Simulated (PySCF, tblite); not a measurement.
**CH9GeN2P: geometry, infrared bands and NMR shifts**

Aim: predict the infrared bands and NMR shifts of CH9GeN2P (`C[NH][Ge@H]([NH2])[PH2]`).

Computed with tblite 0.8.0 and PySCF 2.14.0, with density-fitted response routines of our own, on a single molecule in the gas phase. Atoms count from 0, in the outputs and in this text.

### Step 1. The starting structure

14 atoms, charge 0, multiplicity 1; geometry from: force field or distance geometry start.

Bonds of the start (Å): C0–N1 1.44, N1–Ge2 1.87, Ge2–N3 1.85, Ge2–P4 2.29, C0–H5 1.12, C0–H6 1.12, C0–H7 1.11, N1–H8 1.06, Ge2–H9 1.55, N3–H10 1.05, N3–H11 1.05, P4–H12 1.45, P4–H13 1.45.

### Step 2. Relaxing the molecule with GFN2-xTB

The job: settings as JSON, then the geometry in Å.

```
{"job": {"kind": "relax", "xc": "GFN2-xTB", "basis": "xTB"}, "charge": 0, "multiplicity": 1}
C     -1.780800    -0.952200     0.090800
N     -0.368900    -1.243200     0.174800
Ge     0.621100     0.229000    -0.412200
N      2.410000    -0.225900    -0.570400
P      0.399000     1.956600     1.075500
H     -2.376000    -1.828400     0.439500
H     -2.054200    -0.072900     0.723100
H     -2.066300    -0.743100    -0.959400
H     -0.123600    -1.381100     1.196100
H      0.081500     0.676300    -1.799600
H      2.708500    -0.569700     0.379000
H      2.452200    -1.060300    -1.200600
H      1.036500     2.919500     0.196500
H     -0.939700     2.294800     0.629900
```

Command:

```
$ OMP_NUM_THREADS=1 python probes_run.py task.json out
```

The driver reads the jobs from task.json and runs them one after another.

**Question.** This job is followed by: GFN2-xTB harmonic vibrations, gas phase; GIAO PBE0/pcSseg-1 NMR shielding, non-relativistic, gas phase. Predict these results of the whole session: strongest single infrared mode (GFN2-xTB); zero-point energy (GFN2-xTB); 13C shifts against TMS (PBE0/pcSseg-1); 1H shifts against TMS (PBE0/pcSseg-1, means over atoms taken as alike); 15N shifts against NH3 (PBE0/pcSseg-1); 73Ge shifts against GeMe4 (PBE0/pcSseg-1); 31P shifts against H3PO4 (PBE0/pcSseg-1).

The runs gave:

| quantity | value |
| --- | --- |
| strongest single infrared mode (GFN2-xTB) | 1833 cm⁻¹, 430 km/mol |
| zero-point energy (GFN2-xTB) | 63.5 kcal/mol |
| 13C shifts against TMS (PBE0/pcSseg-1) | 33.0 ppm |
| 1H shifts against TMS (PBE0/pcSseg-1, means over atoms taken as alike) | 5.58, 2.74, 1.18, 0.37, -0.23 ppm |
| 15N shifts against NH3 (PBE0/pcSseg-1) | 44.2, 20.1 ppm |
| 73Ge shifts against GeMe4 (PBE0/pcSseg-1) | 38 ppm |
| 31P shifts against H3PO4 (PBE0/pcSseg-1) | -301.5 ppm |

The optimisation took 74 steps and gained 0.389 eV; among the close pairs (by a distance rule), P4–H12 changed most, from 1.451 to 1.385 Å. No mode is imaginary among the 36: a minimum at this level. The strongest single mode, at 1833 cm⁻¹, moves mainly H9. GFN2-xTB is a fitted tight-binding method: band positions and strengths are rough. Its intensities can rank the bands wrongly. At PBE0/pcSseg-1: The widest tensor belongs to Ge2: span 161 ppm, with a paramagnetic part of -1466 ppm. Spin-orbit coupling is left out, which matters for shieldings and couplings at and beside the heavy atoms.

Wall-clock times with 14 atoms in the input: PBE0/pcSseg-1 NMR shielding in PySCF, 25 s, on one thread of Arm Neoverse V1. The times give a sense of scale. The hosts were shared, so the times are rough.
